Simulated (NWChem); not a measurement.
Correlation energy of cyclopentadiene (C5H6)

SMILES: C1C=CC=C1
```xyz
11

C     -0.7350     0.0000    -0.9933
C     -1.1810     0.0000     0.2840
C      0.0000     0.0000     1.2165
C      1.1810     0.0000     0.2840
C      0.7350     0.0000    -0.9933
H     -1.3547     0.0000    -1.8923
H     -2.2214     0.0000     0.6124
H      0.0000    -0.8818     1.8865
H      0.0000     0.8818     1.8865
H      2.2214     0.0000     0.6124
H      1.3547     0.0000    -1.8923
```
Charge 0, spin multiplicity 1.

The numbers come from NWChem runs, not from measurements. Structure: optimised with B3LYP/def2-SVP, a minimum by its harmonic frequencies. It is one conformer; others weren't searched.

Basis set: cc-pVDZ. Each correlation energy counts from its own Hartree-Fock reference.

The correlated methods keep 5 core orbitals frozen. No row is a measurement; the coupled-cluster row has its own basis-set and correlation limits.

### Question
One of these methods gave a correlation energy of -665.2 mHa. Which?
A. CR-CCSD[T]
B. RI-MP2
C. SCS-MP2
D. CCSD

### Answer
B, RI-MP2. The others give -654.1 (SCS-MP2), -709.4 (CCSD), -729.8 (CR-CCSD[T]).
